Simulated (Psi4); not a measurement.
**HF/def2-TZVPD (core potential, sweep point 4) run of TeF2 (SMILES F[Te]F)**

What is the vertical ionisation energy of TeF2 at HF/def2-TZVPD (core potential, sweep point 4)? 

The results are computed with Psi4 1.11.

### Step 1. The system as given

TeF2: 3 atoms, total charge 0, spin state singlet. SMILES: `F[Te]F`. The shape comes from GFN2-xTB, which is rough for such elements, and wasn't checked as a minimum.

Bond lengths: Te1–F2 1.957 Å, Te1–F3 1.957 Å. Angles: F2–Te1–F3 90.3°.

### Step 2. The energy at HF/def2-TZVPD (core potential, sweep point 4)

File f2te.inp:

```
memory 1600 MB

molecule system {
  0 1
  Te     0.00933525    -0.01525009    -1.73839686
  F      2.61806437    -0.03307021     0.88399498
  F     -2.62739961     0.04833919     0.85438298
  units bohr
  symmetry c1
}

set {
  basis def2-TZVPD
  reference rhf
  puream true
  scf_type pk
}

e_tot, wfn = energy("hf", return_wfn=True)
print_variables()
```

Launch:

```
$ psi4 -i f2te.inp -o f2te.out -n 1
```

f2te.out:

```text
[...]
    !!!  WARNING: ECP capability is in beta. Please check occupations closely.  !!!
[...]
  Running in c1 symmetry.
[...]
  Nuclear repulsion =  132.235719292509771
[...]
  Multiplicity = 1
[...]
  Nalpha       = 21
  Nbeta        = 21
[...]
    Number of basis functions: 139
[...]
   @RHF iter   1:  -465.80291594429752   -2.74837e+00   4.46782e-03 DIIS/ADIIS
[...]
   @RHF iter   9:  -465.94905176520416   -3.22482e-08   4.53700e-07 DIIS
[...]
    Orbital Energies [Eh]
    ---------------------
    Doubly Occupied:
       1A    -26.287924     2A    -26.287893     3A     -7.223682
       4A     -5.196876     5A     -5.193251     6A     -5.178465
       7A     -2.062916     8A     -2.057658     9A     -2.040696
      10A     -2.036878    11A     -2.034219    12A     -1.560477
      13A     -1.543348    14A     -0.851513    15A     -0.663452
      16A     -0.659974    17A     -0.659358    18A     -0.641067
      19A     -0.618691    20A     -0.567911    21A     -0.359102
[...]
  @RHF Final Energy:  -465.94905176520416
   => Energetics <=
    Nuclear Repulsion Energy =            132.2357192925097706
    One-Electron Energy =               -1008.9187779616735270
    Two-Electron Energy =                 410.7340069039595960
    Total Energy =                       -465.9490517652041603
[...]
 Multipole Moments:
 ------------------------------------------------------------------------------------
     Multipole            Electronic (a.u.)      Nuclear  (a.u.)        Total (a.u.)
 ------------------------------------------------------------------------------------
 L = 1.  Multiply by 2.5417464519 to convert [e a0] to [Debye]
 Dipole X            :         -0.1299416            0.1219708           -0.0079708
 Dipole Y            :        -23.6729623           22.1530926           -1.5198697
 Dipole Z            :          0.0000038           -0.0000000            0.0000038
 Magnitude           :                                                    1.5198906
[...]
```

It took 19 s on 1 thread of AMD EPYC 7R43 (Zen 3), shared host; peak memory 0.9 GiB.

### Step 3. The doublet cation at the same level

File f2te.dat:

```
memory 1.6 GB

molecule {
  1 2
  Te     0.00933525    -0.01525009    -1.73839686
  F      2.61806437    -0.03307021     0.88399498
  F     -2.62739961     0.04833919     0.85438298
  units au
  symmetry c1
}

set basis def2-TZVPD
set reference uhf
set puream true
set scf_type pk
set maxiter 150

result = energy("scf")
print_variables()
```

Launch:

```
$ psi4 -n 1 f2te.dat f2te.out
```

f2te.out:

```text
[...]
    !!!  WARNING: ECP capability is in beta. Please check occupations closely.  !!!
[...]
  Running in c1 symmetry.
[...]
  Nuclear repulsion =  132.235719292509771
[...]
  Multiplicity = 2
[...]
  Nalpha       = 21
  Nbeta        = 20
[...]
    Number of basis functions: 139
[...]
   @UHF iter   1:  -465.52559881969086   -2.47106e+00   3.68336e-03 DIIS/ADIIS
[...]
   @UHF iter  10:  -465.61993927453045   -4.51182e-08   5.71221e-07 DIIS
[...]
   @S^2 Observed:                7.646425929E-01
[...]
    Orbital Energies [Eh]
    ---------------------
    Alpha Occupied:
       1A    -26.550386     2A    -26.550327     3A     -7.555844
       4A     -5.525179     5A     -5.521256     6A     -5.516646
       7A     -2.380875     8A     -2.379534     9A     -2.377606
      10A     -2.373556    11A     -2.373082    12A     -1.813752
      13A     -1.794619    14A     -1.161379    15A     -0.920460
      16A     -0.911668    17A     -0.908104    18A     -0.895306
      19A     -0.864151    20A     -0.830602    21A     -0.703119
    Alpha Virtual:
      22A     -0.266852    23A     -0.224170    24A     -0.111446
      25A     -0.082634    26A     -0.069746    27A     -0.058715
[...]
  @UHF Final Energy:  -465.61993927453045
   => Energetics <=
    Nuclear Repulsion Energy =            132.2357192925097706
    One-Electron Energy =                -996.8205805467230221
    Two-Electron Energy =                 398.9649219796827992
    Total Energy =                       -465.6199392745304522
  UHF NO Occupations:
  HONO-2 :   19  A 1.9996876
  HONO-1 :   20  A 1.9935817
[...]
 Multipole Moments:
 ------------------------------------------------------------------------------------
     Multipole            Electronic (a.u.)      Nuclear  (a.u.)        Total (a.u.)
 ------------------------------------------------------------------------------------
 L = 1.  Multiply by 2.5417464519 to convert [e a0] to [Debye]
 Dipole X            :         -0.1316928            0.1219708           -0.0097221
 Dipole Y            :        -23.9679038           22.1530926           -1.8148112
 Dipole Z            :          0.0000041           -0.0000000            0.0000041
 Magnitude           :                                                    1.8148372
[...]
```

Run time: 19 s. Hardware: 1 thread of AMD EPYC 7R43 (Zen 3), shared host; peak memory 0.89 GiB.

### Step 4. Results

Level: HF/def2-TZVPD (core potential, sweep point 4).

```
                                          quantity          value
                        singlet TeF2: total energy  -465.94905 Eh
                       singlet TeF2: dipole moment         3.86 D
                         singlet TeF2: HOMO energy       -9.77 eV
                         singlet TeF2: LUMO energy       -0.27 eV
                       singlet TeF2: HOMO–LUMO gap        9.51 eV
                      doublet cation: total energy  -465.61994 Eh
doublet cation: HOMO energy (highest over α and β)      -19.13 eV
 doublet cation: LUMO energy (lowest over α and β)       -8.20 eV
                              doublet cation: ⟨S²⟩          0.765
vertical ionisation energy (to the doublet cation)       8.956 eV
```

What this shows: The vertical ionisation energy comes to 8.96 eV (207 kcal/mol). The negative HOMO energy of the first species, 9.77 eV, lies 0.82 eV above that difference.
